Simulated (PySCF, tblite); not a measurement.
# C₃H₄Br radical: geometry, infrared bands and EPR parameters

Wanted: the infrared bands and EPR parameters of C₃H₄Br radical (`C=[C]CBr`), by calculation.

Computed with tblite 0.8.0 and PySCF 2.14.0, with density-fitted response routines of our own, on a single molecule in the gas phase. Atoms are numbered from 0 throughout.

## (1) The molecule as given

8 atoms, charge 0, multiplicity 2; geometry from: force field or distance geometry start.

Bonds of the start (Å): C0–C1 1.32, C1–C2 1.44, C2–Br3 1.94, C0–H4 1.07, C0–H5 1.08, C2–H6 1.10, C2–H7 1.09.

## (2) Relaxing the molecule with GFN2-xTB

What the job is given:

```
{"job": {"kind": "relax", "xc": "GFN2-xTB", "basis": "xTB"}, "charge": 0, "multiplicity": 2}
C      1.557700    -0.313900     0.212800
C      0.305500     0.003200    -0.038400
C     -1.075900     0.340200    -0.293800
Br    -2.267800    -0.612400     0.903600
H      2.354300     0.127000    -0.354900
H      1.792200    -1.017800     0.996100
H     -1.278300     1.410700    -0.143300
H     -1.378700     0.072400    -1.306700
```

On the command line:

```
OMP_NUM_THREADS=1 python probes_run.py task.json out
```

One launch serves the whole session: the jobs run in the order shown.

The program printed:

```text
step      E/eV     max force
  0    -337.76118    2.634
  1    -337.88754    2.182
  2    -338.00638    1.359
  3    -338.10464    1.030
  4    -338.26016    0.595
  5    -338.30323    0.811
  6    -338.32653    0.557
  7    -338.34048    0.264
  8    -338.34498    0.276
  9    -338.35124    0.251
 10    -338.35480    0.200
 11    -338.35759    0.187
 12    -338.35918    0.170
 13    -338.36083    0.138
 14    -338.36235    0.086
 15    -338.36331    0.067
 16    -338.36378    0.060
 17    -338.36412    0.059
 18    -338.36450    0.079
 19    -338.36515    0.101
 20    -338.36606    0.097
 21    -338.36696    0.077
 22    -338.36760    0.086
 23    -338.36810    0.077
 24    -338.36868    0.067
 25    -338.36934    0.081
 26    -338.36988    0.066
 27    -338.37025    0.060
 28    -338.37064    0.068
 29    -338.37126    0.104
 30    -338.37216    0.112
 31    -338.37308    0.080
 32    -338.37373    0.079
 33    -338.37421    0.084
 34    -338.37484    0.090
 35    -338.37562    0.090
 36    -338.37616    0.053
 37    -338.37632    0.019
 38    -338.37635    0.009
```

Relaxation path: (not every step is listed)

```tsv
step	energy from step 0 (eV)	largest force (eV/Å)
0	0.0000	2.6344
1	-0.1264	2.1817
2	-0.2452	1.3586
3	-0.3435	1.0299
4	-0.4990	0.5952
5	-0.5420	0.8105
6	-0.5653	0.5572
7	-0.5793	0.2644
8	-0.5838	0.2757
10	-0.5936	0.2004
12	-0.5980	0.1696
14	-0.6012	0.0860
16	-0.6026	0.0599
18	-0.6033	0.0785
20	-0.6049	0.0968
22	-0.6064	0.0863
24	-0.6075	0.0674
26	-0.6087	0.0656
28	-0.6095	0.0681
30	-0.6110	0.1123
32	-0.6125	0.0788
33	-0.6130	0.0844
34	-0.6137	0.0897
35	-0.6144	0.0904
36	-0.6150	0.0530
37	-0.6151	0.0188
38	-0.6152	0.0088
```

Distances of close pairs at the start and the end, largest changes first:

```tsv
bond	before (Å)	after (Å)	change (Å)
C2–Br3	1.940	2.768	+0.829
C1–C2	1.445	1.312	-0.132
C0–C1	1.316	1.286	-0.030
C2–H6	1.100	1.078	-0.022
C2–H7	1.091	1.078	-0.012
C0–H4	1.073	1.078	+0.005
C0–H5	1.079	1.079	+0.000
```

The final coordinates are the input of the step that follows.

## (3) Vibrational analysis with GFN2-xTB

What the job is given:

```
{"job": {"kind": "ir", "xc": "GFN2-xTB", "basis": "xTB"}, "charge": 0, "multiplicity": 2}
C      1.486596    -0.298646     0.205278
C      0.345317     0.140585    -0.192484
C     -0.845384     0.553960    -0.557740
Br    -2.304768    -0.929868     1.267547
H      2.414258     0.019213    -0.243430
H      1.567424    -1.010918     1.011843
H     -1.272147     1.457512    -0.153406
H     -1.382239     0.077575    -1.362173
```

The program printed:

```text
mode    cm-1     km/mol
  1      63.9      0.27
  2     112.0     16.56
  3     241.0      0.01
  4     321.6      1.26
  5     326.7      1.72
  6     751.3      0.05
  7     827.2     53.39
  8     853.3     52.58
  9     922.6      1.66
 10     968.7      0.25
 11    1135.3     10.94
 12    1331.1     27.65
 13    1403.0      2.15
 14    2051.1    442.19
 15    3066.9      3.46
 16    3075.6      0.34
 17    3081.0      6.77
 18    3097.9      0.03
```

Which atoms move in the most intense modes:

```tsv
cm⁻¹	km/mol	atoms
112	16.6	C2 61 %, Br3 17 %
827	53.4	H4 36 %, H5 33 %, C0 20 %
853	52.6	H7 30 %, H6 29 %, C2 12 %
1135	10.9	C2 30 %, C0 25 %, H4 12 %, H5 12 %
1331	27.6	H5 29 %, H4 28 %, H6 17 %, H7 17 %
2051	442.2	C1 68 %, C0 19 %, C2 11 %
3067	3.5	H5 87 %
3081	6.8	H7 51 %, H6 44 %
```

The optimised geometry no longer has the bonds of the starting formula, so what follows describes that rearranged structure.

## (4) g tensor and hyperfine couplings: B3LYP/def2-TZVP-core+pcH-1

The job, as its differences from that of step 3:

```diff
@@ -1,2 +1,2 @@
-{"job": {"kind": "ir", "xc": "GFN2-xTB", "basis": "xTB"}, "charge": 0, "multiplicity": 2}
+{"job": {"kind": "epr", "basis": "pcH-1"}, "charge": 0, "multiplicity": 2}
 C      1.486596    -0.298646     0.205278
```

Method: UKS B3LYP, def2-TZVP-core on Br, pcH-1 on C H, non-relativistic, mean-field spin-orbit, GIAO.

The program printed:

```text
UKS, coarse grid
  cycle   1  E = -2690.78797400  |g| = 1.55e+00
  cycle   2  E = -2690.79882170  |g| = 4.83e-01
  cycle   3  E = -2690.77606203  |g| = 3.62e-01
  cycle   4  E = -2690.83284500  |g| = 1.68e-01
  cycle   5  E = -2690.84572220  |g| = 1.04e-02
  cycle   6  E = -2690.84575678  |g| = 7.83e-03
  cycle   7  E = -2690.84579545  |g| = 1.54e-03
  cycle   8  E = -2690.84579979  |g| = 6.81e-04
UKS, final grid
  cycle   1  E = -2690.84579923  |g| = 5.66e-04
  cycle   2  E = -2690.84579898  |g| = 9.56e-04
  cycle   3  E = -2690.84579953  |g| = 1.67e-04
  cycle   4  E = -2690.84579956  |g| = 1.03e-04
  cycle   5  E = -2690.84579958  |g| = 6.90e-05
  cycle   6  E = -2690.84579959  |g| = 2.17e-05
E = -2690.84579959 Eh   <S^2> = 0.7552 (exact 0.7500)
g shifts (ppm)      1          2          3
  rmc          -277       -277       -277
  gc            -39         90         87
  oz_so         -23     482815     518207
  total        -337     482628     518020
hyperfine (MHz)  atom isotope    a_iso     a_fc   dipolar eigenvalues
    0   13C     -15.30     -15.30     -4.29      1.52      2.78
    1   13C      14.81      14.81    -22.04    -18.69     40.73
    2   13C      28.23      28.23     -8.21     -6.03     14.23
    3  79Br       4.05       4.05   -576.36   -576.01   1152.37
    4    1H      43.60      43.60     -2.03     -1.22      3.25
    5    1H      47.53      47.53     -2.39     -0.97      3.35
    6    1H       4.02       4.02     -6.32     -1.54      7.85
    7    1H       4.09       4.09     -6.32     -1.55      7.86
```

It took 56 s on 1 thread of Arm Neoverse V1, shared host; peak memory 0.87 GiB.

Principal g values 2.00198, 2.48495, 2.52034; g(iso) = 2.33576, against 2.00232 for a free electron. They are not to be trusted: the run shows nearly degenerate orbitals, where second-order g theory doesn't apply.

Hyperfine couplings, nucleus by nucleus at this fixed geometry (no averaging over rotations):

```tsv
nuclei	isotope	a(iso) (MHz)	a(iso) (G, at g = 2.0023)	largest dipolar term (MHz)
H5	1H	47.5	17.0	3.4
H4	1H	43.6	15.6	3.3
C2	13C	28.2	10.1	14.2
C0	13C	-15.3	-5.5	-4.3
C1	13C	14.8	5.3	40.7
H7	1H	4.1	1.5	7.9
Br3	79Br	4.1	1.4	1152.4
H6	1H	4.0	1.4	7.9
```

Mulliken spin populations:

```tsv
atom	value (e)
C0	-0.04
C1	0.24
C2	0.02
Br3	0.74
H4	0.02
H5	0.02
H6	0.00
H7	0.00
```

The fields below are evaluated on a grid from the run's orbitals.

ELF in a plane through or near 6 of the atoms.

Ten even steps from ' ' (0.00) to '@' (1.00):
```
                                                        
                                                        
                                                        
                                                        
                          ........                      
                        ..====----....                  
          ##%%##==    ..==****++++==--..                
        ++@@@@@@@@--..--++%%%%**==****--..              
      ::##@@@@@@@@**==**==++%%--**::**==..              
      ..**@@@@@@@@--==%%--++**##::--++--                
          ::==**++==::####++##%%**==::....::::..        
            ::##@@@@%%==----==::..::==++**##**++--      
          ..**@@@@@@@@--      ..--**++==**%%%%##++..    
          ::%%@@@@@@@@--      ==##++::**==**%%##++::    
            ::%%@@%%++      ::##%%++::**==++##**==..    
                ....        --##%%%%**--==##**++--      
                            ::++########**++==::..      
                              --==++++++==--::          
                                  ......                
                                                        
```
The map spans 9.9 Å across and 9.0 Å up, centred on the molecule. Atoms in the plane (x, y in Å): C0 (-1.5, -0.1), C1 (-0.3, 0.3), C2 (1.0, 0.6), Br3 (2.0, -1.9), H4 (-2.4, 0.6), H5 (-1.8, -1.2).

On the surface of density 0.002 e/bohr³ the electrostatic potential runs from -0.90 V near Br3 to 1.36 V near H4.

The spin density lies nearest to Br3 68 %; C1 18 %; C2 6 %.

## (5) Outcome

| quantity | value |
| --- | --- |
| strongest single infrared mode (GFN2-xTB) | 2051 cm⁻¹, 442 km/mol |
| zero-point energy (GFN2-xTB) | 33.8 kcal/mol |
| g(iso) (B3LYP) | 2.33576 |
| ⟨S²⟩ | 0.755 (exact 0.75) |
| largest a(iso) | 1H on H5, 47.5 MHz |
| potential on the surface of density 0.002 e/bohr³, 1st and 99th percentile | -0.90 V and 1.36 V |
| property runs in this session | 1, of which 0 failed and 1 gave unsound results |

**Reading.** Relaxing lowered the energy by 0.615 eV in 38 steps; the close pair that moved most is C2–Br3, from 1.940 to 2.768 Å. The frame itself reshapes: C2···Br3 goes from 1.94 to 2.77 Å. No mode is imaginary among the 18: a minimum at this level. The strongest single mode, at 2051 cm⁻¹, moves mainly C1. Unscaled tight-binding wavenumbers are off by several per cent, some by more. Its intensities can rank the bands wrongly. The structure rearranged or came apart on optimisation; the results belong to the end geometry, not to the formula as drawn. Br3 carries the largest spin population, 0.74 e. The isotropic g lies 333.4 ppt above the free-electron value. These values are not to be trusted: the run shows nearly degenerate orbitals, where second-order g theory doesn't apply. The hyperfine terms hold no scalar relativity, which the heavier nuclei need. Their spin-orbit part is missing too, as the state is near-degenerate. The conformer search found further structures of the same energy, which may be mirror or relabelled copies of this one.
